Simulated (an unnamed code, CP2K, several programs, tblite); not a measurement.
Energy against volume for an ordered 4-atom cell of CuTlS2 on the zincblende lattice (P-4m2), at fixed shape and fractional coordinates, computed by several methods (PBE and r2SCAN, where shown, with plane waves in the unnamed code); the cell shown is that of r2SCAN. With free coordinates or axes held, a curve is too stiff, and on another method's shape its minimum isn't the method's own volume. The symmetry is P-4m2 (No. 115, tetragonal); conventional cell a = 3.995 Å, c = 5.596 Å, 22.33 Å³ an atom. Cu has 4 S at 2.31 Å; S has 2 Cu at 2.31 Å and 2 Tl at 2.59 Å; Tl has 4 S at 2.59 Å. Note: simulated data, non-magnetic, for a generated structure that need not be the stable one. Energies count from each curve's lowest point; fits are third-order Birch-Murnaghan.

```
Cu S Tl
1.0
     3.99527    0.00000    0.00000
     0.00000    3.99527    0.00000
     0.00000    0.00000    5.59587
Cu S Tl
1 2 1
Cartesian
  0.0000 0.0000 0.0000
  0.0000 1.9976 1.1522
  1.9976 0.0000 4.4437
  1.9976 1.9976 2.7979
```

Problem. PBE/SZV (CP2K), on the shape of the cell shown, gives
```csv
V (Å³/atom),E (meV/atom)
19.651,220.80
20.991,88.76
22.331,21.00
23.670,0.00
25.010,13.67
```
What equilibrium volume and bulk modulus follow?

Solution. V₀ = 23.75 Å³ an atom and B₀ = 71 GPa.

GFN2-xTB (tblite), on the shape of the cell shown, as a cluster of 72 atoms at the zone centre:

| V (Å³/atom) | E (meV/atom) |
| --- | --- |
| 19.651 | 137.43 |
| 20.991 | 57.27 |
| 22.331 | 14.51 |
| 23.670 | 0.00 |
| 25.010 | 6.82 |

V₀ = 23.86 Å³ an atom and B₀ = 44 GPa.

PBE/DZVP (CP2K), on the shape of the cell shown:
```
V (Å³/atom)  E (meV/atom)
     19.651        144.06
     20.991         52.25
     22.331          9.03
     23.670          0.00
     25.010         15.72
```
V₀ = 23.42 Å³ an atom and B₀ = 54 GPa.

Problem. r2SCAN, on the shape of its own relaxed cell, gives

| V (Å³/atom) | E (meV/atom) |
| --- | --- |
| 20.991 | 18.08 |
| 21.661 | 4.25 |
| 22.331 | 0.00 |
| 23.001 | 3.81 |
| 23.670 | 14.42 |

What equilibrium volume and bulk modulus follow?

Solution. V₀ = 22.33 Å³ an atom and B₀ = 64 GPa.

Problem. PBE, on the shape of its own relaxed cell, gives
```csv
V (Å³/atom),E (meV/atom)
21.702,16.42
22.395,3.86
23.087,0.00
23.780,3.43
24.473,12.93
```
What equilibrium volume and bulk modulus follow?

Solution. V₀ = 23.09 Å³ an atom and B₀ = 56 GPa.

Wall times, where recorded: PBE single point in the unnamed code (5 runs, 4 atoms), 3.6 to 4.2 s each on 2 threads; r2SCAN single point in the unnamed code (5 runs, 4 atoms), 8.4 to 9.8 s each on 2 threads. They ran on Arm Neoverse V1. Each time covers all that its run computed. The hosts were shared with other jobs. The unnamed code was a development build.
